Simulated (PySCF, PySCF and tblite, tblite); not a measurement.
# C6H9NSe: a path driven as rotation about a bond, and NMR exchange

How fast is rotation about a bond in C6H9NSe (`C=CC(=[Se])N(C)C=C`), and when do the exchanging lines merge?

Programs: PySCF 2.14.0 with density-fitted response routines of our own, and tblite 0.8.0. All values are computed, except where a source is named. Atoms count from 0 throughout.

## 1. The molecule as given

17 atoms, charge 0, multiplicity 1; geometry from: force field or distance geometry start.

Bonds of the start (Å): C0–C1 1.33, C0–H8 1.10, C0–H9 1.10, C1–C2 1.47, C1–H10 1.08, C2–N4 1.41, C2–Se3 1.96, C5–H11 1.11, C5–H12 1.12, C5–H13 1.10, C6–C7 1.33, C6–H14 1.09, C7–H15 1.07, C7–H16 1.07, N4–C5 1.44, N4–C6 1.43.

## 2. GFN2-xTB relaxation, start minimum

Job settings and geometry (Å):

```
{"job": {"xc": "GFN2-xTB", "basis": "xTB", "kind": "relax"}, "charge": 0, "multiplicity": 1}
C     -3.096800    -0.390600    -0.132000
C     -1.836700    -0.307800    -0.550500
C     -0.853700     0.078200     0.477300
Se    -1.496500     0.461900     2.284300
N      0.529600     0.211300     0.224800
C      1.385900     0.430100     1.362300
C      1.103600     0.145400    -1.081500
C      2.309800    -0.359500    -1.320000
H     -3.372400    -0.165500     0.909100
H     -3.897700    -0.678000    -0.827900
H     -1.572300    -0.537300    -1.567700
H      1.289500     1.507900     1.609500
H      0.949600    -0.183800     2.196300
H      2.435900     0.135000     1.216600
H      0.527300     0.531900    -1.921500
H      2.653600    -0.373900    -2.336700
H      2.934500    -0.756700    -0.552400
```

On the command line:

```
$ OMP_NUM_THREADS=1 python ens_run.py task.json out
```

One launch serves the whole session.

Standard output:

```text
step      E/eV     max force
  0    -638.13747    2.353
  1    -638.35711    1.658
  2    -638.47842    0.929
  3    -638.54330    0.621
  4    -638.57014    0.438
  5    -638.59246    0.468
  6    -638.61335    0.477
  7    -638.63886    0.574
  8    -638.65474    0.479
  9    -638.67082    0.328
 10    -638.68658    0.450
 11    -638.70343    0.435
 12    -638.71895    0.330
 13    -638.72889    0.256
 14    -638.73520    0.193
 15    -638.74046    0.197
 16    -638.74475    0.192
 17    -638.74776    0.143
 18    -638.74983    0.113
 19    -638.75183    0.116
 20    -638.75423    0.133
 21    -638.75683    0.140
 22    -638.75922    0.123
 23    -638.76126    0.092
 24    -638.76310    0.093
 25    -638.76475    0.106
 26    -638.76599    0.098
 27    -638.76689    0.076
 28    -638.76773    0.072
 29    -638.76869    0.079
 30    -638.76965    0.080
 31    -638.77044    0.065
 32    -638.77122    0.071
 33    -638.77229    0.086
 34    -638.77381    0.092
 35    -638.77540    0.096
 36    -638.77660    0.075
 37    -638.77758    0.077
 38    -638.77874    0.092
 39    -638.78058    0.111
 40    -638.78334    0.140
 41    -638.78633    0.140
 42    -638.78897    0.124
 43    -638.79124    0.119
 44    -638.79361    0.118
 45    -638.79258    0.324
 46    -638.79810    0.124
 47    -638.79990    0.103
 48    -638.80227    0.091
 49    -638.80293    0.084
 50    -638.80341    0.082
 51    -638.80503    0.063
 52    -638.80560    0.075
 53    -638.80650    0.075
 54    -638.80709    0.059
 55    -638.80764    0.057
 56    -638.80806    0.065
 57    -638.80847    0.062
 58    -638.80894    0.062
 59    -638.80962    0.069
 60    -638.81055    0.089
 61    -638.81161    0.098
 62    -638.81269    0.097
 63    -638.81375    0.095
 64    -638.81486    0.146
 65    -638.81636    0.103
 66    -638.81856    0.106
 67    -638.81976    0.080
 68    -638.82121    0.088
 69    -638.82240    0.085
 70    -638.82323    0.061
 71    -638.82408    0.059
 72    -638.82472    0.058
 73    -638.82521    0.067
 74    -638.82567    0.050
 75    -638.82633    0.046
 76    -638.82681    0.069
 77    -638.82723    0.059
 78    -638.82751    0.049
 79    -638.82780    0.043
 80    -638.82811    0.036
 81    -638.82832    0.025
 82    -638.82844    0.027
 83    -638.82854    0.025
 84    -638.82867    0.026
 85    -638.82882    0.025
 86    -638.82898    0.036
 87    -638.82915    0.039
 88    -638.82931    0.035
 89    -638.82944    0.026
 90    -638.82954    0.028
 91    -638.82963    0.037
 92    -638.82975    0.037
 93    -638.82991    0.047
 94    -638.83010    0.039
 95    -638.83025    0.033
 96    -638.83039    0.042
 97    -638.83055    0.038
 98    -638.83070    0.027
 99    -638.83084    0.024
100    -638.83096    0.026
101    -638.83109    0.036
102    -638.83127    0.033
103    -638.83151    0.032
104    -638.83177    0.029
105    -638.83197    0.038
106    -638.83213    0.038
107    -638.83225    0.043
108    -638.83240    0.023
109    -638.83253    0.024
110    -638.83261    0.025
111    -638.83266    0.015
112    -638.83270    0.016
113    -638.83273    0.018
114    -638.83277    0.018
115    -638.83281    0.014
116    -638.83284    0.014
117    -638.83288    0.018
118    -638.83292    0.026
119    -638.83298    0.031
120    -638.83306    0.033
121    -638.83317    0.026
122    -638.83328    0.032
123    -638.83343    0.033
124    -638.83354    0.040
125    -638.83377    0.029
126    -638.83407    0.034
127    -638.83427    0.047
128    -638.83439    0.057
129    -638.83461    0.028
130    -638.83492    0.028
131    -638.83527    0.039
132    -638.83552    0.047
133    -638.83578    0.041
134    -638.83603    0.071
135    -638.83647    0.039
136    -638.83677    0.041
137    -638.83704    0.062
138    -638.83733    0.054
139    -638.83768    0.056
140    -638.83816    0.121
141    -638.83855    0.045
142    -638.83882    0.067
143    -638.83914    0.078
144    -638.83956    0.034
145    -638.83992    0.040
146    -638.84051    0.040
147    -638.84080    0.041
148    -638.84116    0.038
149    -638.84133    0.048
150    -638.84153    0.043
151    -638.84167    0.044
152    -638.84177    0.023
153    -638.84188    0.021
154    -638.84196    0.021
155    -638.84203    0.017
156    -638.84208    0.015
157    -638.84212    0.013
158    -638.84215    0.013
159    -638.84217    0.012
160    -638.84220    0.011
161    -638.84223    0.011
162    -638.84225    0.010
163    -638.84226    0.007
164    -638.84227    0.010
165    -638.84228    0.011
166    -638.84228    0.010
167    -638.84229    0.008
168    -638.84229    0.006
169    -638.84230    0.006
170    -638.84230    0.007
171    -638.84231    0.008
172    -638.84231    0.008
173    -638.84232    0.007
174    -638.84233    0.006
175    -638.84233    0.005
176    -638.84234    0.005
177    -638.84234    0.006
178    -638.84235    0.008
179    -638.84235    0.008
180    -638.84236    0.006
181    -638.84236    0.007
182    -638.84237    0.006
183    -638.84237    0.004
184    -638.84238    0.003
185    -638.84238    0.004
186    -638.84238    0.004
187    -638.84238    0.003
```

Relaxing gained 0.705 eV and moved the atoms by 0.74 Å on average (rms).

## 3. Relaxed scan, rotation

Job settings and geometry (Å):

```
{"job": {"xc": "GFN2-xTB", "basis": "xTB", "coordinate": [["t", [7, 6, 4, 2], 0.25], ["t", [7, 6, 4, 5], 0.25], ["t", [14, 6, 4, 2], 0.25], ["t", [14, 6, 4, 5], 0.25]], "kind": "drive"}, "charge": 0, "multiplicity": 1}
C     -3.020585    -0.081169    -0.462580
C     -1.780522    -0.512422    -0.267599
C     -0.852757     0.079762     0.691066
Se    -1.504705     0.689901     2.262536
N      0.461667     0.090833     0.377213
C      1.480596     0.378051     1.360593
C      0.887326    -0.106841    -0.929116
C      2.150090    -0.247827    -1.319455
H     -3.397577     0.783306     0.058409
H     -3.691466    -0.572231    -1.145364
H     -1.416043    -1.382155    -0.802001
H      1.011624     0.633054     2.307908
H      2.114219    -0.498899     1.504086
H      2.093978     1.216548     1.029134
H      0.095041    -0.097905    -1.663182
H      2.373814    -0.366128    -2.363544
H      2.988302    -0.257090    -0.648014
```

Standard output:

```text
point  coordinate     E/eV
  0    -65.100     -638.83287
  1    -50.400     -638.79681
  2    -35.400     -638.76069
  3    -20.400     -638.70590
  4     -5.100     -638.67491
  5     10.200     -638.67785
  6     25.600     -638.73601
  7     40.400     -638.78705
  8     55.200     -638.82081
  9     69.700     -638.80613
 10     84.500     -638.75085
 11     99.500     -638.67928
```

The highest point is number 4, 3.6 kcal/mol above the first.

## 4. Nudged elastic band, leg 1

Changed since step 3:

```diff
@@ -1,2 +1,2 @@
-{"job": {"xc": "GFN2-xTB", "basis": "xTB", "coordinate": [["t", [7, 6, 4, 2], 0.25], ["t", [7, 6, 4, 5], 0.25], ["t", [14, 6, 4, 2], 0.25], ["t", [14, 6, 4, 5], 0.25]], "kind": "drive"}, "charge": 0, "multiplicity": 1}
+{"job": {"xc": "GFN2-xTB", "basis": "xTB", "kind": "neb"}, "charge": 0, "multiplicity": 1}
 C     -3.020585    -0.081169    -0.462580
```

Standard output:

```text
image   E - E0 / eV
  0       0.0000
  1       0.0220
  2       0.0777
  3       0.1695
  4       0.1490
  5       0.0774
  6       0.0201
```

The highest point is number 3, 3.9 kcal/mol above the first.

## 5. Saddle search, leg 1

Job settings and geometry (Å):

```
{"job": {"xc": "GFN2-xTB", "basis": "xTB", "kind": "saddle"}, "charge": 0, "multiplicity": 1}
C     -2.929137    -0.393150    -0.372441
C     -1.602358    -0.397759    -0.432218
C     -0.743769     0.001934     0.670482
Se    -1.352495     0.057031     2.374004
N      0.531248     0.295743     0.389699
C      1.430114     0.746757     1.427057
C      1.044176     0.300987    -0.934745
C      1.765059    -0.691257    -1.420874
H     -3.441192    -0.077503     0.521568
H     -3.536839    -0.699599    -1.205498
H     -1.094168    -0.699357    -1.340305
H      1.028253     1.644578     1.904275
H      1.534521    -0.019852     2.197745
H      2.401030     0.968929     0.991302
H      0.828806     1.195072    -1.511770
H      2.176375    -0.652486    -2.413767
H      1.960377    -1.580068    -0.844515
```

Standard output:

```text
step      E/eV     max force
  0    -638.67290   0.0334
  1    -638.67361   0.0749
  2    -638.67343   0.0297
  3    -638.67378   0.0307
  4    -638.67384   0.0585
  5    -638.67367   0.0210
  6    -638.67376   0.0188
  7    -638.67390   0.0270
  8    -638.67414   0.0466
  9    -638.67433   0.0340
 10    -638.67479   0.0897
 11    -638.67466   0.0197
 12    -638.67506   0.0242
 13    -638.67564   0.0297
 14    -638.67620   0.0328
 15    -638.67674   0.0271
 16    -638.67729   0.0290
 17    -638.67765   0.0413
 18    -638.67784   0.0157
 19    -638.67777   0.0483
 20    -638.67789   0.0100
 21    -638.67790   0.0000
lowest wavenumbers (cm-1): -111.7 57.3 68.8 135.8 181.0 200.6
```

Point group C1; 1 imaginary mode, 112i cm⁻¹, carried by C7, H16, H14, C6. Steps downhill from it reached both ends.

## 6. Saddle search, other pyramid

Job settings and geometry (Å):

```
{"job": {"xc": "GFN2-xTB", "basis": "xTB", "kind": "saddle"}, "charge": 0, "multiplicity": 1}
C      3.473210     1.400813     2.244523
C      2.661109     0.978157     1.281464
C      1.241491     0.727257     1.460031
Se     0.442561     0.849048     3.080148
N      0.532199     0.386861     0.377155
C     -0.876298     0.081249     0.475531
C      1.090954     0.306155    -0.926546
C      1.672620    -0.785433    -1.385233
H      3.104645     1.590896     3.238927
H      4.521335     1.567068     2.068061
H      3.046602     0.798156     0.284961
H     -1.036416    -0.717182     1.203867
H     -1.432164     0.958266     0.815436
H     -1.244493    -0.230001    -0.499300
H      1.045744     1.224598    -1.504187
H      2.120067    -0.814209    -2.362644
H      1.714037    -1.689273    -0.800691
```

Standard output:

```text
step      E/eV     max force
  0    -638.66193   0.2927
  1    -638.67480   0.1208
  2    -638.67615   0.1803
  3    -638.67393   0.2770
  4    -638.67743   0.0486
  5    -638.67575   0.1637
  6    -638.67779   0.0161
  7    -638.67775   0.0481
  8    -638.67789   0.0064
  9    -638.67790   0.0032
lowest wavenumbers (cm-1): -111.7 57.8 69.6 137.5 181.2 200.6
```

Point group C1; 1 imaginary mode, 112i cm⁻¹, carried by C7, H16, H14, C6. It was not shown to link both ends.

## 7. Shieldings, start: PBE0/pcSseg-1

Job settings and geometry (Å):

```
{"job": {"kind": "nmr", "xc": "PBE0", "basis": "pcSseg-1", "pop": false}, "charge": 0, "multiplicity": 1}
C     -3.020585    -0.081169    -0.462580
C     -1.780522    -0.512422    -0.267599
C     -0.852757     0.079762     0.691066
Se    -1.504705     0.689901     2.262536
N      0.461667     0.090833     0.377213
C      1.480596     0.378051     1.360593
C      0.887326    -0.106841    -0.929116
C      2.150090    -0.247827    -1.319455
H     -3.397577     0.783306     0.058409
H     -3.691466    -0.572231    -1.145364
H     -1.416043    -1.382155    -0.802001
H      1.011624     0.633054     2.307908
H      2.114219    -0.498899     1.504086
H      2.093978     1.216548     1.029134
H      0.095041    -0.097905    -1.663182
H      2.373814    -0.366128    -2.363544
H      2.988302    -0.257090    -0.648014
```

Standard output:

```text
coarse grid: 65784 points
cycle   1  E = -2689.3021083055  dE =  1.815e-01  |g| = 7.720e-01  |ddm| = 3.945e+00
cycle   2  E = -2689.1284793021  dE =  1.736e-01  |g| = 9.851e-01  |ddm| = 1.554e+00
cycle   3  E = -2689.3292219566  dE = -2.007e-01  |g| = 4.568e-01  |ddm| = 1.425e+00
cycle   4  E = -2689.3792555734  dE = -5.003e-02  |g| = 6.666e-02  |ddm| = 5.051e-01
cycle   5  E = -2689.3799945370  dE = -7.390e-04  |g| = 2.865e-02  |ddm| = 8.882e-02
cycle   6  E = -2689.3802102912  dE = -2.158e-04  |g| = 7.013e-03  |ddm| = 3.437e-02
cycle   7  E = -2689.3802212770  dE = -1.099e-05  |g| = 2.450e-03  |ddm| = 6.657e-03
cycle   8  E = -2689.3802228653  dE = -1.588e-06  |g| = 4.629e-04  |ddm| = 3.058e-03
final grid: 139664 points
cycle   9  E = -2689.3802032270  dE = -4.145e-09  |g| = 6.542e-04  |ddm| = 2.649e-03
cycle  10  E = -2689.3802030373  dE =  1.897e-07  |g| = 1.076e-03  |ddm| = 1.694e-03
cycle  11  E = -2689.3802033247  dE = -2.874e-07  |g| = 1.679e-04  |ddm| = 1.077e-03
cycle  12  E = -2689.3802033311  dE = -6.468e-09  |g| = 3.269e-05  |ddm| = 1.962e-04
cycle  13  E = -2689.3802033314  dE = -2.833e-10  |g| = 7.443e-06  |ddm| = 4.186e-05
converged SCF energy = -2689.3802033314

GIAO shielding tensors (ppm)
atom      isotropic    diamagn.    paramagn.     s11        s22        s33       span
  0 C       46.668     252.359    -205.691    -62.348     37.033    165.320    227.667
  1 C       43.721     256.871    -213.150    -68.485     52.543    147.104    215.588
  2 C      -37.952     252.919    -290.872   -211.613     -6.055    103.811    315.424
  3 Se     576.677    2999.083   -2422.407   -936.093    782.009   1884.114   2820.206
  4 N       71.214     332.705    -261.492    -54.607     91.018    177.231    231.838
  5 C      146.219     246.150     -99.931    127.765    134.352    176.540     48.775
  6 C       45.443     255.633    -210.190    -60.356     64.108    132.578    192.934
  7 C       86.147     255.393    -169.246      1.666     86.060    170.715    169.049
  8 H       24.702      31.157      -6.455     19.713     24.351     30.042     10.329
  9 H       25.790      28.350      -2.560     23.160     25.829     28.382      5.222
 10 H       24.941      32.562      -7.622     21.401     24.503     28.918      7.517
 11 H       25.342      29.711      -4.369     17.363     26.962     31.702     14.339
 12 H       28.652      30.310      -1.659     24.204     26.802     34.950     10.746
 13 H       28.832      30.256      -1.424     25.496     26.716     34.284      8.788
 14 H       24.507      33.610      -9.103     20.499     23.039     29.984      9.485
 15 H       26.980      29.611      -2.631     24.774     26.277     29.888      5.114
 16 H       27.175      31.881      -4.706     24.422     25.161     31.942      7.520
```

Run time: 33 s. Hardware: 1 thread of Arm Neoverse V1, shared host; peak memory 0.98 GiB.

In short: HOMO -5.70 eV, LUMO -2.07 eV; dipole 3.49 D.

## 8. Shieldings, saddle of leg 1: PBE0/pcSseg-1

Job settings and geometry (Å):

```
{"job": {"kind": "nmr", "xc": "PBE0", "basis": "pcSseg-1", "pop": false}, "charge": 0, "multiplicity": 1}
C     -2.892177    -0.557275    -0.362407
C     -1.617269    -0.201466    -0.479184
C     -0.754516     0.129867     0.641542
Se    -1.377629     0.213473     2.339376
N      0.532199     0.386861     0.377155
C      1.447601     0.763695     1.429286
C      1.090954     0.306155    -0.926546
C      1.672620    -0.785433    -1.385233
H     -3.363912    -0.625987     0.603800
H     -3.496102    -0.787689    -1.222367
H     -1.156161    -0.143746    -1.457995
H      1.068131     1.640063     1.959931
H      1.546960    -0.047386     2.154515
H      2.419452     0.987753     0.995648
H      1.045744     1.224598    -1.504187
H      2.120067    -0.814209    -2.362644
H      1.714037    -1.689273    -0.800691
```

Standard output:

```text
coarse grid: 65784 points
cycle   1  E = -2689.2962999878  dE =  1.601e-01  |g| = 7.577e-01  |ddm| = 3.964e+00
cycle   2  E = -2689.1297366694  dE =  1.666e-01  |g| = 9.547e-01  |ddm| = 1.616e+00
cycle   3  E = -2689.3206020803  dE = -1.909e-01  |g| = 4.642e-01  |ddm| = 1.474e+00
cycle   4  E = -2689.3723423574  dE = -5.174e-02  |g| = 6.092e-02  |ddm| = 5.083e-01
cycle   5  E = -2689.3729532352  dE = -6.109e-04  |g| = 2.608e-02  |ddm| = 7.153e-02
cycle   6  E = -2689.3731115517  dE = -1.583e-04  |g| = 7.376e-03  |ddm| = 2.439e-02
cycle   7  E = -2689.3731231344  dE = -1.158e-05  |g| = 2.672e-03  |ddm| = 7.904e-03
cycle   8  E = -2689.3731251615  dE = -2.027e-06  |g| = 4.834e-04  |ddm| = 3.320e-03
final grid: 139664 points
cycle   9  E = -2689.3731695367  dE =  1.016e-07  |g| = 8.972e-04  |ddm| = 2.476e-03
cycle  10  E = -2689.3731688047  dE =  7.321e-07  |g| = 1.847e-03  |ddm| = 3.034e-03
cycle  11  E = -2689.3731697504  dE = -9.457e-07  |g| = 2.203e-04  |ddm| = 2.123e-03
cycle  12  E = -2689.3731697605  dE = -1.005e-08  |g| = 3.552e-05  |ddm| = 2.038e-04
cycle  13  E = -2689.3731697607  dE = -2.537e-10  |g| = 5.898e-06  |ddm| = 3.264e-05
converged SCF energy = -2689.3731697607

GIAO shielding tensors (ppm)
atom      isotropic    diamagn.    paramagn.     s11        s22        s33       span
  0 C       45.917     251.983    -206.066    -54.502     25.267    166.988    221.490
  1 C       50.800     256.683    -205.883    -59.053     59.846    151.607    210.660
  2 C      -28.159     253.621    -281.780   -188.485     -5.226    109.235    297.720
  3 Se    1011.181    3000.056   -1988.875    122.018    787.389   2124.136   2002.118
  4 N       87.096     333.582    -246.486    -38.235    148.144    151.379    189.614
  5 C      139.043     244.366    -105.323    118.205    129.598    169.326     51.121
  6 C       34.755     255.432    -220.677    -82.532     61.327    125.469    208.000
  7 C       58.730     254.575    -195.845    -56.468     69.805    162.853    219.321
  8 H       24.279      31.441      -7.161     20.580     22.445     29.814      9.234
  9 H       25.818      28.603      -2.785     24.489     25.000     27.965      3.475
 10 H       24.786      33.641      -8.856     21.161     22.602     30.593      9.432
 11 H       27.635      28.922      -1.287     22.431     27.239     33.234     10.804
 12 H       27.516      29.236      -1.719     23.239     26.151     33.159      9.920
 13 H       28.616      29.280      -0.664     24.047     28.645     33.157      9.111
 14 H       24.697      31.560      -6.863     23.218     23.999     26.874      3.656
 15 H       26.020      29.407      -3.387     23.133     26.008     28.919      5.785
 16 H       26.095      32.010      -5.915     21.471     25.756     31.059      9.588
```

Run time: 43 s. Hardware: 1 thread of Arm Neoverse V1, shared host; peak memory 1 GiB.

This run: HOMO -5.50 eV, LUMO -1.76 eV; dipole 4.74 D.

Orbitals, density, ELF and potential are computed afterwards from the orbital file.

Frontier orbitals at PBE0/pcSseg-1, with the share of their density that lies nearest to each atom:

| orbital | energy (eV) | lies on |
| --- | --- | --- |
| HOMO | -5.50 | Se3 79 % |
| LUMO | -1.76 | C0, C2 about 22 % each; Se3 18 %; N4 11 % |

ELF in a plane through or near 8 of the atoms.

Values, 10 rows by 14 columns:
```
0.00 0.00 0.00 0.00 0.00 0.00 0.00 0.00 0.00 0.00 0.00 0.00 0.00 0.00
0.00 0.00 0.00 0.00 0.00 0.00 0.03 0.47 0.31 0.15 0.01 0.00 0.00 0.00
0.00 0.00 0.00 0.00 0.02 0.32 0.04 0.89 0.65 0.82 0.50 0.00 0.00 0.00
0.00 0.00 0.00 0.14 0.31 0.77 0.27 0.54 0.27 0.81 0.08 0.02 0.00 0.00
0.00 0.00 0.00 0.98 1.00 0.59 0.52 0.42 0.53 0.10 0.90 0.90 0.04 0.00
0.00 0.00 0.00 0.01 0.04 0.38 0.89 0.16 0.56 0.46 0.26 0.70 0.09 0.00
0.00 0.00 0.00 0.09 0.56 0.87 0.85 0.07 0.99 0.50 0.81 1.00 0.63 0.00
0.00 0.00 0.00 0.01 0.74 0.96 0.39 0.07 0.07 0.02 0.00 0.02 0.00 0.00
0.00 0.00 0.00 0.00 0.51 0.95 0.10 0.00 0.00 0.00 0.00 0.00 0.00 0.00
0.00 0.00 0.00 0.00 0.00 0.00 0.00 0.00 0.00 0.00 0.00 0.00 0.00 0.00
```
The map spans 12.5 Å across and 10.7 Å up, centred on the molecule. Atoms in the plane (x, y in Å): C0 (3.0, -0.2), C1 (1.7, -0.3), C2 (0.7, 0.7), N4 (-0.6, 0.4), C5 (-1.7, 1.4), C6 (-1.1, -0.9), H9 (3.7, -1.0), H13 (-2.6, 1.0).

log10 of the density (e/Å³) in the same plane.

Values, 10 rows by 14 columns:
```
-4.0 -4.0 -4.0 -4.0 -4.0 -4.0 -4.0 -3.6 -3.5 -3.8 -4.0 -4.0 -4.0 -4.0
-4.0 -4.0 -4.0 -4.0 -3.9 -3.2 -2.5 -1.7 -1.6 -1.9 -2.8 -4.0 -4.0 -4.0
-4.0 -4.0 -4.0 -3.4 -2.3 -1.5 -1.5 -0.6 -0.2 -0.7 -1.8 -3.1 -4.0 -4.0
-4.0 -4.0 -3.4 -2.0 -0.8  0.2 -0.6 -0.4  0.1 -0.4 -1.5 -2.2 -3.3 -4.0
-4.0 -4.0 -3.0 -1.3  0.1  0.1  0.5  0.3  0.1 -0.7 -0.3 -0.8 -2.3 -4.0
-4.0 -4.0 -3.6 -2.3 -1.4 -0.4  0.3 -0.5  0.2  0.4  1.3 -0.4 -1.9 -3.7
-4.0 -4.0 -3.9 -2.3 -1.2  0.1  0.1 -1.0 -0.1 -0.6 -0.6 -0.5 -1.9 -3.8
-4.0 -4.0 -4.0 -2.6 -1.2 -0.2 -0.9 -1.9 -2.1 -2.4 -2.7 -2.7 -3.4 -4.0
-4.0 -4.0 -4.0 -3.3 -2.0 -1.4 -2.1 -3.1 -3.9 -4.0 -4.0 -4.0 -4.0 -4.0
-4.0 -4.0 -4.0 -4.0 -3.9 -3.6 -3.9 -4.0 -4.0 -4.0 -4.0 -4.0 -4.0 -4.0
```
The map spans 12.5 Å across and 10.7 Å up, centred on the molecule. Atoms in the plane (x, y in Å): C0 (3.0, -0.2), C1 (1.7, -0.3), C2 (0.7, 0.7), N4 (-0.6, 0.4), C5 (-1.7, 1.4), C6 (-1.1, -0.9), H9 (3.7, -1.0), H13 (-2.6, 1.0).

On the surface of density 0.002 e/bohr³ the electrostatic potential runs from -1.31 V near Se3 to 1.25 V near H15.

[end of part 1 of 2]
